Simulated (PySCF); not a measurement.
# CH₈OSi₂: core binding energies at several levels of theory

How much do the core binding energies of CH₈OSi₂ (`CO[SiH2][SiH3]`) depend on the level of theory, and what does each level cost?

Programs: PySCF 2.14.0, with density-fitted response routines of our own. Each step states its level of theory. These are calculated values for one molecule in the gas phase, unless marked as measured. Atoms count from 0, in the outputs and in this text.

## Step 1: Starting geometry

12 atoms, charge 0, multiplicity 1; geometry from: GFN2-xTB. The atoms were then displaced at random by about 0.01 Å, so the start is not that level's minimum.

Bonds of the start (Å): C0–O1 1.36, O1–Si2 1.62, Si2–Si3 2.34, C0–H4 1.11, C0–H5 1.08, C0–H6 1.10, Si2–H7 1.47, Si2–H8 1.47, Si3–H9 1.48, Si3–H10 1.44, Si3–H11 1.45.

## Step 2: Optimising the geometry at PBE0-D3(BJ)/def2-SVP

Job settings and geometry (Å):

```
{"job": {"xc": "PBE0", "basis": "def2-SVP", "d3": "d3bj", "grid": 1, "shake": 0.01, "kind": "geom"}, "charge": 0, "multiplicity": 1}
C     -2.124340     0.567600     0.138030
O     -0.786200     0.490620     0.393420
Si     0.202400    -0.738560     0.034910
Si     2.236660     0.071010     0.864580
H     -2.499470     1.548390     0.498390
H     -2.698240    -0.204280     0.629980
H     -2.329360     0.531030    -0.939640
H      0.189920    -1.010180    -1.408830
H     -0.290250    -1.974320     0.669290
H      2.213090     0.326730     2.321330
H      3.236240    -0.939570     0.639340
H      2.689230     1.303250     0.243280
```

On the command line:

```bash
OMP_NUM_THREADS=1 python probes_run.py task.json out
```

This one command runs all jobs of the session in turn.

Output:

```text
step   0  E = -696.48393399  max force = 0.024937
step   1  E = -696.49141796  max force = 0.003305
step   2  E = -696.49164135  max force = 0.000957
step   3  E = -696.49168775  max force = 0.000989
step   4  E = -696.49170248  max force = 0.000559
step   5  E = -696.49171024  max force = 0.000244
optimisation converged
```

Wall time 19 s (1 thread of Arm Neoverse V2, shared host); peak memory 0.42 GiB.

Step by step:

```
step  energy from step 0 (eV)  largest force component (eV/Å)
   0                   0.0000                          1.2823
   1                  -0.2036                          0.1699
   2                  -0.2097                          0.0492
   3                  -0.2110                          0.0509
   4                  -0.2114                          0.0287
   5                  -0.2116                          0.0125
```

Close pairs (by a distance rule), those that changed most:

```
   bond  before (Å)  after (Å)  change (Å)
Si3–H10       1.439      1.497      +0.058
 O1–Si2       1.618      1.669      +0.052
Si3–H11       1.452      1.495      +0.042
  C0–O1       1.364      1.401      +0.036
 Si2–H7       1.469      1.501      +0.032
 Si2–H8       1.474      1.501      +0.027
  C0–H5       1.080      1.106      +0.026
 Si3–H9       1.479      1.495      +0.015
```

The end geometry stands in the next job.

```
                         at the end point                 value
  point group (found at 0.08 Å tolerance)                    Cs
rotational constants (GHz, main isotopes)  12.593, 1.861, 1.704
                        dipole moment (D)                  1.13
```

## Step 3: Core-electron binding energies: SCAN, X2C

Job settings and geometry (Å):

```
{"job": {"kind": "xps"}, "charge": 0, "multiplicity": 1}
C     -2.191740     0.620671     0.131581
O     -0.828542     0.615676     0.453017
Si     0.196619    -0.649599     0.086583
Si     2.312965    -0.020992     0.857205
H     -2.634730     1.566314     0.479190
H     -2.736126    -0.210121     0.618499
H     -2.361018     0.545865    -0.959055
H      0.210858    -0.905991    -1.392570
H     -0.269568    -1.916514     0.743148
H      2.283520     0.210074     2.333566
H      3.292103    -1.113252     0.558858
H      2.766182     1.229964     0.176315
```

With the program's defaults for keys left out, this is: delta-SCF UKS SCAN, pcX-2 on the ionised atom, pcseg-1 elsewhere, spin-free X2C.

Output:

```text
ground state, core basis on atom 0 (C), 135 functions
  cycle   1  E = -698.14451318  |g| = 6.16e-01
  cycle   2  E = -697.87266761  |g| = 1.31e+00
  cycle   3  E = -698.21850953  |g| = 8.32e-02
  cycle   4  E = -698.21986180  |g| = 3.62e-02
  cycle   5  E = -698.22013487  |g| = 1.23e-02
  cycle   6  E = -698.22016997  |g| = 1.06e-03
  cycle   7  E = -698.22017143  |g| = 3.90e-04
  E(ground) = -698.28716202 Eh
hole in C 1s of atom 0
  cycle   1  E = -686.92454988  |g| = 1.50e+00
  cycle   2  E = -685.00434146  |g| = 2.32e+00
  cycle   3  E = -687.27292285  |g| = 6.59e-01
  cycle   4  E = -687.40477427  |g| = 4.37e-01
  cycle   5  E = -687.47078637  |g| = 1.08e-01
  cycle   6  E = -687.47518693  |g| = 2.41e-02
  cycle   7  E = -687.47558412  |g| = 6.52e-03
  cycle   8  E = -687.47562418  |g| = 2.42e-03
  cycle   9  E = -687.47563055  |g| = 1.34e-03
  cycle  10  E = -687.47563250  |g| = 4.52e-04
  E(ion) = -687.54214947 Eh   <S^2> = 0.7727   hole on atom = 1.000   binding energy = 292.387 eV
ground state, core basis on atom 1 (O), 135 functions
  cycle   1  E = -698.25147219  |g| = 9.94e-02
  cycle   2  E = -698.25063492  |g| = 7.97e-02
  cycle   3  E = -698.25116890  |g| = 6.10e-02
  cycle   4  E = -698.25181716  |g| = 5.75e-03
  cycle   5  E = -698.25182522  |g| = 9.36e-04
  cycle   6  E = -698.25182505  |g| = 1.41e-04
  E(ground) = -698.31705390 Eh
hole in O 1s of atom 1
  cycle   1  E = -677.64907097  |g| = 2.23e+00
  cycle   2  E = -677.11196479  |g| = 2.25e+00
  cycle   3  E = -678.42250638  |g| = 4.18e-01
  cycle   4  E = -678.47438871  |g| = 9.95e-02
  cycle   5  E = -678.47950845  |g| = 2.59e-02
  cycle   6  E = -678.47998183  |g| = 5.88e-03
  cycle   7  E = -678.47999813  |g| = 1.99e-03
  cycle   8  E = -678.47999855  |g| = 7.45e-04
  cycle   9  E = -678.48000035  |g| = 2.02e-04
  E(ion) = -678.54573267 Eh   <S^2> = 0.7621   hole on atom = 1.000   binding energy = 538.005 eV
ground state, core basis on atom 2 (Si), 146 functions
  cycle   1  E = -698.31672094  |g| = 2.96e-01
  cycle   2  E = -698.31467216  |g| = 1.33e-01
  cycle   3  E = -698.31241298  |g| = 1.68e-01
  cycle   4  E = -698.31768158  |g| = 1.34e-02
  cycle   5  E = -698.31771140  |g| = 1.78e-03
  cycle   6  E = -698.31771007  |g| = 2.62e-04
  E(ground) = -698.34415352 Eh
hole in Si 1s of atom 2
  cycle   1  E = -629.37690990  |g| = 4.35e+00
  cycle   2  E = -629.30340590  |g| = 2.22e+00
  cycle   3  E = -629.96396412  |g| = 8.80e-01
  cycle   4  E = -630.36288016  |g| = 4.28e-01
  cycle   5  E = -630.41730172  |g| = 2.22e-01
  cycle   6  E = -630.43974235  |g| = 3.01e-02
  cycle   7  E = -630.44003563  |g| = 1.35e-02
  cycle   8  E = -630.44012393  |g| = 3.75e-03
  cycle   9  E = -630.44013016  |g| = 7.14e-04
  cycle  10  E = -630.44013054  |g| = 1.85e-04
  E(ion) = -630.47390990 Eh   <S^2> = 0.7523   hole on atom = 1.000   binding energy = 1846.843 eV
hole in Si 2p of atom 2
  cycle   1  E = -694.03717515  |g| = 1.24e+00
  cycle   2  E = -693.80253741  |g| = 1.18e+00
  cycle   3  E = -694.30310901  |g| = 3.33e-01
  cycle   4  E = -694.35219102  |g| = 1.82e-01
  cycle   5  E = -694.36300395  |g| = 6.48e-02
  cycle   6  E = -694.36519218  |g| = 8.57e-03
  cycle   7  E = -694.36521631  |g| = 4.81e-03
  cycle   8  E = -694.36522826  |g| = 5.89e-04
  cycle   9  E = -694.36522826  |g| = 2.42e-04
  E(ion) = -694.40253906 Eh   <S^2> = 0.7515   hole on atom = 1.002   binding energy = 107.257 eV
  2p3/2 = 107.012 eV   2p1/2 = 107.637 eV
ground state, core basis on atom 3 (Si), 146 functions
  cycle   1  E = -698.30951749  |g| = 2.87e-01
  cycle   2  E = -698.30952431  |g| = 4.27e-02
  cycle   3  E = -698.30918570  |g| = 5.66e-02
  cycle   4  E = -698.30976678  |g| = 1.33e-02
  cycle   5  E = -698.30979761  |g| = 1.60e-03
  cycle   6  E = -698.30979942  |g| = 1.16e-04
  E(ground) = -698.33582141 Eh
hole in Si 1s of atom 3
  cycle   1  E = -629.39040463  |g| = 4.35e+00
  cycle   2  E = -629.51239914  |g| = 2.10e+00
  cycle   3  E = -630.15335513  |g| = 6.85e-01
  cycle   4  E = -630.40986479  |g| = 3.10e-01
  cycle   5  E = -630.44233906  |g| = 1.70e-01
  cycle   6  E = -630.45420459  |g| = 2.48e-02
  cycle   7  E = -630.45440073  |g| = 1.12e-02
  cycle   8  E = -630.45445712  |g| = 3.70e-03
  cycle   9  E = -630.45446451  |g| = 5.28e-04
  cycle  10  E = -630.45446468  |g| = 1.91e-04
  E(ion) = -630.48806883 Eh   <S^2> = 0.7524   hole on atom = 1.000   binding energy = 1846.231 eV
hole in Si 2p of atom 3
  cycle   1  E = -694.04746525  |g| = 1.23e+00
  cycle   2  E = -694.00683208  |g| = 1.00e+00
  cycle   3  E = -694.35708525  |g| = 1.61e-01
  cycle   4  E = -694.37249365  |g| = 7.68e-02
  cycle   5  E = -694.37445292  |g| = 4.68e-02
  cycle   6  E = -694.37537107  |g| = 7.69e-03
  cycle   7  E = -694.37539234  |g| = 3.56e-03
  cycle   8  E = -694.37539865  |g| = 6.00e-04
  cycle   9  E = -694.37539904  |g| = 2.47e-04
  E(ion) = -694.41289828 Eh   <S^2> = 0.7530   hole on atom = 1.002   binding energy = 106.748 eV
  2p3/2 = 106.545 eV   2p1/2 = 107.168 eV
```

It took 26 s on 1 thread of Arm Neoverse V2, shared host; peak memory 0.47 GiB.

The holes in one table. −ε is the ground-state orbital energy:

```
       hole  stands for                   environment  ΔSCF (eV; 2p as the shell's mean)  −ε (eV)   ⟨S²⟩
  C1s on C0          C0     methyl carbon bonded to O                             292.39    275.0  0.773
  O1s on O1          O1        oxygen bonded to C, Si                             538.01    516.6  0.762
Si1s on Si2         Si2  silicon bonded to O, Si, 2 H                            1846.84   1793.8  0.752
Si2p on Si2         Si2  silicon bonded to O, Si, 2 H                             107.22     96.5  0.752
Si1s on Si3         Si3     silicon bonded to Si, 3 H                            1846.23   1793.2  0.752
Si2p on Si3         Si3     silicon bonded to Si, 3 H                             106.75     96.1  0.753
```

With the spin-orbit splitting: Si2 2p3/2 107.01, 2p1/2 107.64 eV; Si3 2p3/2 106.55, 2p1/2 107.17 eV. The table gives each 2p level as the mean over the whole 2p shell (two parts 2p3/2, one part 2p1/2), which differs a little from the single hole in the log.

## Step 4: Core-electron binding energies: B3LYP, X2C

Settings changed since step 3:

```diff
@@ -1,2 +1,2 @@
-{"job": {"kind": "xps"}, "charge": 0, "multiplicity": 1}
+{"job": {"kind": "xps", "xc": "B3LYP"}, "charge": 0, "multiplicity": 1}
 C     -2.191740     0.620671     0.131581
```

With the program's defaults for keys left out, this is: delta-SCF UKS B3LYP, pcX-2 on the ionised atom, pcseg-1 elsewhere, spin-free X2C.

Output:

```text
ground state, core basis on atom 0 (C), 135 functions
  cycle   1  E = -698.25331945  |g| = 6.28e-01
  cycle   2  E = -698.05618402  |g| = 1.18e+00
  cycle   3  E = -698.32892783  |g| = 5.45e-02
  cycle   4  E = -698.32950381  |g| = 1.88e-02
  cycle   5  E = -698.32958323  |g| = 7.39e-03
  cycle   6  E = -698.32959710  |g| = 6.83e-04
  cycle   7  E = -698.32959652  |g| = 2.23e-04
  E(ground) = -698.32918071 Eh
hole in C 1s of atom 0
  cycle   1  E = -687.03704054  |g| = 1.50e+00
  cycle   2  E = -685.70405384  |g| = 2.15e+00
  cycle   3  E = -687.48465312  |g| = 4.54e-01
  cycle   4  E = -687.54676525  |g| = 3.10e-01
  cycle   5  E = -687.57957944  |g| = 7.65e-02
  cycle   6  E = -687.58187173  |g| = 1.30e-02
  cycle   7  E = -687.58198743  |g| = 2.56e-03
  cycle   8  E = -687.58199491  |g| = 9.00e-04
  cycle   9  E = -687.58199631  |g| = 4.01e-04
  E(ion) = -687.58142574 Eh   <S^2> = 0.7612   hole on atom = 1.000   binding energy = 292.461 eV
ground state, core basis on atom 1 (O), 135 functions
  cycle   1  E = -698.35988463  |g| = 6.90e-02
  cycle   2  E = -698.35962325  |g| = 4.97e-02
  cycle   3  E = -698.35982487  |g| = 3.65e-02
  cycle   4  E = -698.36004437  |g| = 2.05e-03
  cycle   5  E = -698.36004602  |g| = 2.74e-04
  E(ground) = -698.35958872 Eh
hole in O 1s of atom 1
  cycle   1  E = -677.77311790  |g| = 2.24e+00
  cycle   2  E = -677.37807005  |g| = 2.20e+00
  cycle   3  E = -678.56631210  |g| = 3.22e-01
  cycle   4  E = -678.59583584  |g| = 6.40e-02
  cycle   5  E = -678.59743989  |g| = 1.64e-02
  cycle   6  E = -678.59757091  |g| = 3.14e-03
  cycle   7  E = -678.59757607  |g| = 8.56e-04
  cycle   8  E = -678.59757753  |g| = 2.63e-04
  E(ion) = -678.59710498 Eh   <S^2> = 0.7569   hole on atom = 1.000   binding energy = 537.765 eV
ground state, core basis on atom 2 (Si), 146 functions
  cycle   1  E = -698.39933618  |g| = 1.71e-01
  cycle   2  E = -698.39879618  |g| = 8.42e-02
  cycle   3  E = -698.39885479  |g| = 7.67e-02
  cycle   4  E = -698.39991240  |g| = 1.04e-02
  cycle   5  E = -698.39992951  |g| = 1.03e-03
  cycle   6  E = -698.39992808  |g| = 1.53e-04
  E(ground) = -698.39984111 Eh
hole in Si 1s of atom 2
  cycle   1  E = -629.49648244  |g| = 4.39e+00
  cycle   2  E = -629.73275042  |g| = 2.07e+00
  cycle   3  E = -630.31924632  |g| = 7.09e-01
  cycle   4  E = -630.52271712  |g| = 3.71e-01
  cycle   5  E = -630.57043446  |g| = 1.36e-01
  cycle   6  E = -630.57900738  |g| = 1.26e-02
  cycle   7  E = -630.57905884  |g| = 6.48e-03
  cycle   8  E = -630.57908014  |g| = 6.20e-04
  cycle   9  E = -630.57908036  |g| = 1.57e-04
  E(ion) = -630.57896971 Eh   <S^2> = 0.7518   hole on atom = 1.000   binding energy = 1845.500 eV
hole in Si 2p of atom 2
  cycle   1  E = -694.12693601  |g| = 1.23e+00
  cycle   2  E = -694.07976439  |g| = 1.04e+00
  cycle   3  E = -694.42970273  |g| = 2.47e-01
  cycle   4  E = -694.45260560  |g| = 1.34e-01
  cycle   5  E = -694.45877080  |g| = 3.72e-02
  cycle   6  E = -694.45948539  |g| = 5.04e-03
  cycle   7  E = -694.45949836  |g| = 1.01e-03
  cycle   8  E = -694.45949914  |g| = 2.71e-04
  E(ion) = -694.45941915 Eh   <S^2> = 0.7519   hole on atom = 1.002   binding energy = 107.224 eV
  2p3/2 = 106.989 eV   2p1/2 = 107.608 eV
ground state, core basis on atom 3 (Si), 146 functions
  cycle   1  E = -698.39203309  |g| = 1.63e-01
  cycle   2  E = -698.39211688  |g| = 3.35e-02
  cycle   3  E = -698.39211730  |g| = 2.71e-02
  cycle   4  E = -698.39222515  |g| = 1.02e-02
  cycle   5  E = -698.39224483  |g| = 7.30e-04
  cycle   6  E = -698.39224436  |g| = 5.04e-05
  E(ground) = -698.39189094 Eh
hole in Si 1s of atom 3
  cycle   1  E = -629.50991550  |g| = 4.39e+00
  cycle   2  E = -629.93297326  |g| = 1.96e+00
  cycle   3  E = -630.47524042  |g| = 4.79e-01
  cycle   4  E = -630.57919001  |g| = 1.59e-01
  cycle   5  E = -630.59328475  |g| = 5.43e-02
  cycle   6  E = -630.59437908  |g| = 1.19e-02
  cycle   7  E = -630.59443044  |g| = 3.66e-03
  cycle   8  E = -630.59443733  |g| = 4.42e-04
  E(ion) = -630.59415688 Eh   <S^2> = 0.7519   hole on atom = 1.000   binding energy = 1844.870 eV
hole in Si 2p of atom 3
  cycle   1  E = -694.13728111  |g| = 1.22e+00
  cycle   2  E = -694.19380588  |g| = 9.33e-01
  cycle   3  E = -694.46328428  |g| = 1.01e-01
  cycle   4  E = -694.46895582  |g| = 5.16e-02
  cycle   5  E = -694.47002651  |g| = 2.60e-02
  cycle   6  E = -694.47030568  |g| = 3.20e-03
  cycle   7  E = -694.47031013  |g| = 1.02e-03
  cycle   8  E = -694.47031106  |g| = 3.18e-04
  E(ion) = -694.47006472 Eh   <S^2> = 0.7527   hole on atom = 1.002   binding energy = 106.718 eV
  2p3/2 = 106.509 eV   2p1/2 = 107.127 eV
```

It took 31 s on 1 thread of Arm Neoverse V2, shared host; peak memory 0.54 GiB.

Binding energies by hole, beside the orbital energy of the ground state; the difference holds orbital relaxation and, for a density functional, its self-interaction error:

```
       hole  stands for                   environment  ΔSCF (eV; 2p as the shell's mean)  −ε (eV)   ⟨S²⟩
  C1s on C0          C0     methyl carbon bonded to O                             292.46    278.4  0.761
  O1s on O1          O1        oxygen bonded to C, Si                             537.76    520.8  0.757
Si1s on Si2         Si2  silicon bonded to O, Si, 2 H                            1845.50   1803.3  0.752
Si2p on Si2         Si2  silicon bonded to O, Si, 2 H                             107.20     99.2  0.752
Si1s on Si3         Si3     silicon bonded to Si, 3 H                            1844.87   1802.7  0.752
Si2p on Si3         Si3     silicon bonded to Si, 3 H                             106.71     98.7  0.753
```

With the spin-orbit splitting: Si2 2p3/2 106.99, 2p1/2 107.61 eV; Si3 2p3/2 106.51, 2p1/2 107.13 eV. The table gives each 2p level as the mean over the whole 2p shell (two parts 2p3/2, one part 2p1/2), which differs a little from the single hole in the log.

## Step 5: Core holes by ΔSCF: PBE0, X2C

Settings changed since step 4:

```diff
@@ -1,2 +1,2 @@
-{"job": {"kind": "xps", "xc": "B3LYP"}, "charge": 0, "multiplicity": 1}
+{"job": {"kind": "xps", "xc": "PBE0"}, "charge": 0, "multiplicity": 1}
 C     -2.191740     0.620671     0.131581
```

With the program's defaults for keys left out, this is: delta-SCF UKS PBE0, pcX-2 on the ionised atom, pcseg-1 elsewhere, spin-free X2C.

Output:

```text
ground state, core basis on atom 0 (C), 135 functions
  cycle   1  E = -697.83112453  |g| = 5.68e-01
  cycle   2  E = -697.70807565  |g| = 9.75e-01
  cycle   3  E = -697.89349200  |g| = 4.23e-02
  cycle   4  E = -697.89383789  |g| = 1.16e-02
  cycle   5  E = -697.89386817  |g| = 4.84e-03
  cycle   6  E = -697.89387199  |g| = 5.05e-04
  cycle   7  E = -697.89387207  |g| = 1.60e-04
  E(ground) = -697.89358239 Eh
hole in C 1s of atom 0
  cycle   1  E = -686.62455838  |g| = 1.50e+00
  cycle   2  E = -685.70575470  |g| = 1.93e+00
  cycle   3  E = -687.10295449  |g| = 3.69e-01
  cycle   4  E = -687.15239416  |g| = 2.04e-01
  cycle   5  E = -687.16670267  |g| = 6.61e-02
  cycle   6  E = -687.16835792  |g| = 1.02e-02
  cycle   7  E = -687.16842971  |g| = 2.45e-03
  cycle   8  E = -687.16843751  |g| = 9.72e-04
  cycle   9  E = -687.16843931  |g| = 3.62e-04
  E(ion) = -687.16801070 Eh   <S^2> = 0.7648   hole on atom = 1.000   binding energy = 291.858 eV
ground state, core basis on atom 1 (O), 135 functions
  cycle   1  E = -697.92492088  |g| = 9.19e-02
  cycle   2  E = -697.92473792  |g| = 4.49e-02
  cycle   3  E = -697.92474286  |g| = 4.52e-02
  cycle   4  E = -697.92508513  |g| = 2.36e-03
  cycle   5  E = -697.92508585  |g| = 4.01e-04
  E(ground) = -697.92476389 Eh
hole in O 1s of atom 1
  cycle   1  E = -677.35196157  |g| = 2.24e+00
  cycle   2  E = -677.07810078  |g| = 2.09e+00
  cycle   3  E = -678.15206811  |g| = 3.01e-01
  cycle   4  E = -678.17836889  |g| = 5.76e-02
  cycle   5  E = -678.17964368  |g| = 1.40e-02
  cycle   6  E = -678.17973864  |g| = 2.73e-03
  cycle   7  E = -678.17974197  |g| = 8.48e-04
  cycle   8  E = -678.17974426  |g| = 2.67e-04
  E(ion) = -678.17939686 Eh   <S^2> = 0.7582   hole on atom = 1.000   binding energy = 537.299 eV
ground state, core basis on atom 2 (Si), 146 functions
  cycle   1  E = -697.96335129  |g| = 2.15e-01
  cycle   2  E = -697.96266663  |g| = 8.81e-02
  cycle   3  E = -697.96243166  |g| = 9.24e-02
  cycle   4  E = -697.96399793  |g| = 7.05e-03
  cycle   5  E = -697.96400804  |g| = 6.93e-04
  cycle   6  E = -697.96400812  |g| = 1.33e-04
  E(ground) = -697.96397598 Eh
hole in Si 1s of atom 2
  cycle   1  E = -629.09071280  |g| = 4.38e+00
  cycle   2  E = -629.46889071  |g| = 1.92e+00
  cycle   3  E = -629.98058139  |g| = 6.17e-01
  cycle   4  E = -630.13334430  |g| = 3.11e-01
  cycle   5  E = -630.16805477  |g| = 1.05e-01
  cycle   6  E = -630.17316202  |g| = 9.75e-03
  cycle   7  E = -630.17319598  |g| = 4.67e-03
  cycle   8  E = -630.17320738  |g| = 4.90e-04
  E(ion) = -630.17314570 Eh   <S^2> = 0.7519   hole on atom = 1.000   binding energy = 1844.682 eV
hole in Si 2p of atom 2
  cycle   1  E = -693.70321233  |g| = 1.22e+00
  cycle   2  E = -693.71924353  |g| = 9.55e-01
  cycle   3  E = -694.01143149  |g| = 2.20e-01
  cycle   4  E = -694.03002678  |g| = 1.13e-01
  cycle   5  E = -694.03446142  |g| = 3.13e-02
  cycle   6  E = -694.03495905  |g| = 4.14e-03
  cycle   7  E = -694.03496721  |g| = 9.56e-04
  cycle   8  E = -694.03496852  |g| = 2.79e-04
  E(ion) = -694.03493499 Eh   <S^2> = 0.7524   hole on atom = 1.002   binding energy = 106.915 eV
  2p3/2 = 106.680 eV   2p1/2 = 107.297 eV
ground state, core basis on atom 3 (Si), 146 functions
  cycle   1  E = -697.95592961  |g| = 2.07e-01
  cycle   2  E = -697.95597887  |g| = 2.29e-02
  cycle   3  E = -697.95595215  |g| = 2.27e-02
  cycle   4  E = -697.95603350  |g| = 6.39e-03
  cycle   5  E = -697.95604259  |g| = 3.96e-04
  E(ground) = -697.95578953 Eh
hole in Si 1s of atom 3
  cycle   1  E = -629.10417016  |g| = 4.38e+00
  cycle   2  E = -629.63189829  |g| = 1.83e+00
  cycle   3  E = -630.10380978  |g| = 4.10e-01
  cycle   4  E = -630.17876239  |g| = 1.29e-01
  cycle   5  E = -630.18802243  |g| = 4.08e-02
  cycle   6  E = -630.18864708  |g| = 8.77e-03
  cycle   7  E = -630.18867535  |g| = 2.67e-03
  cycle   8  E = -630.18867828  |g| = 3.81e-04
  E(ion) = -630.18846190 Eh   <S^2> = 0.7520   hole on atom = 1.000   binding energy = 1844.043 eV
hole in Si 2p of atom 3
  cycle   1  E = -693.71337620  |g| = 1.22e+00
  cycle   2  E = -693.81595286  |g| = 8.58e-01
  cycle   3  E = -694.04076033  |g| = 8.71e-02
  cycle   4  E = -694.04497081  |g| = 4.33e-02
  cycle   5  E = -694.04575170  |g| = 2.06e-02
  cycle   6  E = -694.04592657  |g| = 2.73e-03
  cycle   7  E = -694.04593137  |g| = 9.95e-04
  cycle   8  E = -694.04593179  |g| = 3.26e-04
  E(ion) = -694.04574324 Eh   <S^2> = 0.7533   hole on atom = 1.002   binding energy = 106.398 eV
  2p3/2 = 106.189 eV   2p1/2 = 106.804 eV
```

Run time: 30 s. Hardware: 1 thread of Arm Neoverse V2, shared host; peak memory 0.54 GiB.

The holes in one table. −ε is the ground-state orbital energy:

```
       hole  stands for                   environment  ΔSCF (eV; 2p as the shell's mean)  −ε (eV)   ⟨S²⟩
  C1s on C0          C0     methyl carbon bonded to O                             291.86    279.7  0.765
  O1s on O1          O1        oxygen bonded to C, Si                             537.30    523.0  0.758
Si1s on Si2         Si2  silicon bonded to O, Si, 2 H                            1844.68   1807.1  0.752
Si2p on Si2         Si2  silicon bonded to O, Si, 2 H                             106.89     99.9  0.752
Si1s on Si3         Si3     silicon bonded to Si, 3 H                            1844.04   1806.5  0.752
Si2p on Si3         Si3     silicon bonded to Si, 3 H                             106.39     99.4  0.753
```

With the spin-orbit splitting: Si2 2p3/2 106.68, 2p1/2 107.30 eV; Si3 2p3/2 106.19, 2p1/2 106.80 eV. The table gives each 2p level as the mean over the whole 2p shell (two parts 2p3/2, one part 2p1/2), which differs a little from the single hole in the log.

(Part 1 of 3 ends here.)
